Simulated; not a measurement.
# ClH4NSSi: atomisation energy

How much energy holds ClH4NSSi together? The task is an atomisation energy, for ClH4NSSi.

Computed with an electronic-structure code, driven from Python. Level of theory: PBE/cc-pVTZ.

### Step 1. Starting point

Bond lengths: N1–Si2 1.637 Å, Si2–S3 2.113 Å, Si2–Cl4 2.000 Å, N1–H5 1.065 Å, N1–H6 1.053 Å, Si2–H7 1.505 Å, S3–H8 1.352 Å. Angles: N1–Si2–S3 105.8°, N1–Si2–Cl4 110.5°, N1–Si2–H7 108.9°, S3–Si2–Cl4 110.3°, S3–Si2–H7 113.4°, Cl4–Si2–H7 108.0°, Si2–N1–H5 109.4°, Si2–N1–H6 110.4°, H5–N1–H6 100.3°, Si2–S3–H8 95.0°.

No structure file is read: the coordinates are typed or built in the script.

### Step 2. The script

Input file tae_clh4nssi.py:

```python
"""Energy to split ClH4NSSi into its atoms."""

from collections import Counter
from dataclasses import dataclass

import dft as az
from ase import Atoms


@dataclass(frozen=True)
class Settings:
    basis_set: str = "cc-pVTZ"
    xc: str = "pbe"


settings = Settings()


def energy_of(molecule, charge=0, unpaired=0):
    calc = (
        molecule.calculation()
        .basis(gaussian=settings.basis_set)
        .functional(settings.xc)
    )
    if charge:
        calc = calc.charge(charge)
    if unpaired:
        calc = calc.spin("collinear", total=unpaired)
    return calc.run().report["free_energy_ev"]

atoms = Atoms(["N", "Si", "S", "Cl", "H", "H", "H", "H"], positions=[
    (-0.2315, 1.377, 0.2129),
    (0.3423, -0.1041, -0.182),
    (-0.1571, -1.3648, 1.4386),
    (-0.5184, -0.7616, -1.863),
    (-0.3469, 1.9584, -0.672),
    (-1.2341, 1.3105, 0.5274),
    (1.8237, -0.0029, -0.4269),
    (0.4141, -2.4696, 0.9093),
])
molecule = az.Crystal.molecule_from_ase(atoms)

# unpaired electrons of the ground-state atoms
unpaired = {"N": 3, "Si": 2, "S": 2, "Cl": 1, "H": 1}
counts = Counter(site.symbol for site in molecule.cartesian_sites)
atom_energy = {s: energy_of(az.Crystal.molecule().atom(s, (0, 0, 0)), 0, unpaired[s]) for s in counts}
whole = energy_of(molecule, 0, 0)
for s, e in atom_energy.items():
    print(f"{s:2s} x{counts[s]}  {e:14.5f} eV")
print(f"ClH4NSSi: {whole:.5f} eV")
split = sum(counts[s] * e for s, e in atom_energy.items()) - whole
print(f"atomisation energy (no zero-point term): {23.060548 * split:.1f} kcal/mol, {split / sum(counts.values()):.3f} eV an atom")
```

### Step 3. The calls as engine input

The engine receives this input (first run):

```yaml
crystal:
  periodic: [false, false, false]
  atoms:
    - { symbol: "N", position_ang: [0.0, 0.0, 0.0] }
basis:
  gaussian:
    orbitals: cc-pVTZ
hamiltonian:
  xc: pbe
magnetization:
  spin_polarized: true
  initial_magnetization: 3.0
```

### Step 4. Running it

The run is started by

```bash
$ python tae_clh4nssi.py
```

Standard output:

```text
N  x1     -1483.82804 eV
Si x1     -7870.25611 eV
S  x1    -10828.60979 eV
Cl x1    -12516.29786 eV
H  x4       -13.59534 eV
ClH4NSSi: -32779.78026 eV
atomisation energy (no zero-point term): 609.0 kcal/mol, 3.301 eV an atom
```

It took 3.8 s on 1 thread of Intel Xeon 6975P-C (Granite Rapids), shared host; peak memory 0.31 GiB.

### Step 5. What changed from run to run

The engine's inputs for some of the other runs:

Run 2, against run 1:

```diff
@@ -4 +4 @@
-    - { symbol: "N", position_ang: [0.0, 0.0, 0.0] }
+    - { symbol: Si, position_ang: [0.0, 0.0, 0.0] }
@@ -12 +12 @@
-  initial_magnetization: 3.0
+  initial_magnetization: 2.0
```

Run 3, against run 1:

```diff
@@ -4 +4 @@
-    - { symbol: "N", position_ang: [0.0, 0.0, 0.0] }
+    - { symbol: S, position_ang: [0.0, 0.0, 0.0] }
@@ -12 +12 @@
-  initial_magnetization: 3.0
+  initial_magnetization: 2.0
```

Run 6, against run 1:

```diff
@@ -4 +4,8 @@
-    - { symbol: "N", position_ang: [0.0, 0.0, 0.0] }
+    - { symbol: "N", position_ang: [-0.2315, 1.377, 0.2129] }
+    - { symbol: Si, position_ang: [0.3423, -0.1041, -0.182] }
+    - { symbol: S, position_ang: [-0.1571, -1.3648, 1.4386] }
+    - { symbol: Cl, position_ang: [-0.5184, -0.7616, -1.863] }
+    - { symbol: H, position_ang: [-0.3469, 1.9584, -0.672] }
+    - { symbol: H, position_ang: [-1.2341, 1.3105, 0.5274] }
+    - { symbol: H, position_ang: [1.8237, -0.0029, -0.4269] }
+    - { symbol: H, position_ang: [0.4141, -2.4696, 0.9093] }
@@ -10,3 +16,0 @@
-magnetization:
-  spin_polarized: true
-  initial_magnetization: 3.0
```

### Step 6. The engine's runs

The 6 runs, in the order started:

| run | system | unpaired or total moment | energy (eV) | <S²> | SCF cycles | CPU time (s) |
| --- | --- | --- | --- | --- | --- | --- |
| 1 | N | 3 | -1483.8280 | 3.75 | 11 | 0.08 |
| 2 | Si | 2 | -7870.2561 | 2.00 | 28 | 0.23 |
| 3 | S | 2 | -10828.6098 | 2.00 | 45 | 0.34 |
| 4 | Cl | 1 | -12516.2979 | 0.75 | 31 | 0.25 |
| 5 | H | 1 | -13.5953 | 0.75 | 8 | 0.03 |
| 6 | ClH4NSSi | not set | -32779.7803 | 0.00 | 19 | 2.4 |

Totals carry meaning only in balanced differences at one level of theory.

### Step 7. Outcome

| quantity | value |
| --- | --- |
| atomisation energy, no zero point | 609.0 kcal/mol |
| runs compared | 6 |

In words: Zero-point motion and spin-orbit terms of the atoms are left out, and both would lower it. 609.0 kcal/mol from the electronic energies, without the zero-point term. Notes:
- The geometry is a force-field or estimated start, not a minimum of this method, and the basis set is short of its limit. All parts are taken at fixed geometry, without zero-point energy.
- For Al to Cl the sets with a tight d function, cc-pV(X+d)Z, are usual.
